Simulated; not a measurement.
**C₂H₈B₂Si: Born-Oppenheimer dynamics**

Computed with an electronic-structure code, Gaussian basis. Level: r2SCAN/6-31G*.

### Step 1. The geometry

An earlier PBE0-D4/def2-TZVP relaxation fixed the geometry.

13 atoms, charge 0, spin multiplicity 1.

Atoms are counted from 1 here; the program's logs count them from 0.

Bond lengths: B1–B2 1.512 Å, B1–Si4 2.084 Å, B1–H6 1.376 Å, B1–H7 1.181 Å, B2–C3 1.518 Å, B2–Si4 2.054 Å, B2–H6 1.354 Å, C3–Si4 1.948 Å, C3–H8 1.087 Å, C3–H9 1.087 Å, Si4–C5 1.868 Å, Si4–H10 1.482 Å, C5–H11 1.092 Å, C5–H12 1.092 Å, C5–H13 1.092 Å. Angles: B2–B1–Si4 67.5°, B2–B1–H6 55.7°, B2–B1–H7 156.0°, Si4–B1–H6 87.3°, Si4–B1–H7 136.5°, H6–B1–H7 115.3°, B1–B2–C3 133.5°, B1–B2–Si4 69.6°, B1–B2–H6 57.1°, C3–B2–Si4 64.0°, C3–B2–H6 117.2°, Si4–B2–H6 89.2°, B2–C3–Si4 71.5°, B2–C3–H8 116.8°, B2–C3–H9 121.1°, Si4–C3–H8 114.1°, Si4–C3–H9 114.8°, H8–C3–H9 112.4° and more.

Coordinates:

```mol
C2H8B2Si
  3D, bonds by distance, orders not assigned

 13 15  0  0  0  0  0  0  0  0999 V2000
    0.8431    1.6067    0.6558 B   0  0
   -0.3922    1.0386    1.3177 B   0  0
   -1.1096   -0.2963    1.2221 C   0  0
    0.5249   -0.3946    0.1674 Si  0  0
    0.1951   -0.8560   -1.6128 C   0  0
   -0.4445    1.8482    0.2335 H   0  0
    1.6298    2.4416    0.3766 H   0  0
   -1.1027   -0.9213    2.1116 H   0  0
   -2.0279   -0.4012    0.6498 H   0  0
    1.5251   -1.2632    0.8323 H   0  0
   -0.0995   -1.9046   -1.6978 H   0  0
    1.0864   -0.6968   -2.2232 H   0  0
   -0.6075   -0.2358   -2.0184 H   0  0
  1  2  8  0
  1  4  8  0
  1  6  8  0
  1  7  8  0
  2  3  8  0
  2  4  8  0
  2  6  8  0
  3  4  8  0
  3  8  8  0
  3  9  8  0
  4  5  8  0
  4 10  8  0
  5 11  8  0
  5 12  8  0
  5 13  8  0
M  END
```

### Step 2. The run

in.yaml

```yaml
crystal:
  periodic: [false, false, false]
  atoms:
    - {symbol: B, position_ang: [0.843109, 1.606682, 0.655768]}
    - {symbol: B, position_ang: [-0.392250, 1.038565, 1.317726]}
    - {symbol: C, position_ang: [-1.109577, -0.296290, 1.222092]}
    - {symbol: Si, position_ang: [0.524854, -0.394553, 0.167387]}
    - {symbol: C, position_ang: [0.195071, -0.855975, -1.612835]}
    - {symbol: H, position_ang: [-0.444526, 1.848177, 0.233532]}
    - {symbol: H, position_ang: [1.629793, 2.441583, 0.376618]}
    - {symbol: H, position_ang: [-1.102715, -0.921298, 2.111567]}
    - {symbol: H, position_ang: [-2.027942, -0.401241, 0.649812]}
    - {symbol: H, position_ang: [1.525127, -1.263221, 0.832283]}
    - {symbol: H, position_ang: [-0.099451, -1.904552, -1.697763]}
    - {symbol: H, position_ang: [1.086406, -0.696759, -2.223172]}
    - {symbol: H, position_ang: [-0.607499, -0.235820, -2.018414]}
basis:
  gaussian: {orbitals: "6-31G*"}
hamiltonian: {xc: {name: r2SCAN}}
md: {timestep: 2 fs, n_steps: 50, ensemble: nvt_langevin, temperature: 500, initial_velocities: maxwell_boltzmann, friction: 0.01, seed: 438}
```

Launch:

```console
$ dft run in.yaml --threads 4 --pin off --events-out ev --progress --plain --max-ram 10444MiB
```

Q: Estimate wall time and peak memory on 4 threads of Arm Neoverse V1, shared host.

About 1.8 min, with a peak of 0.52 GiB.
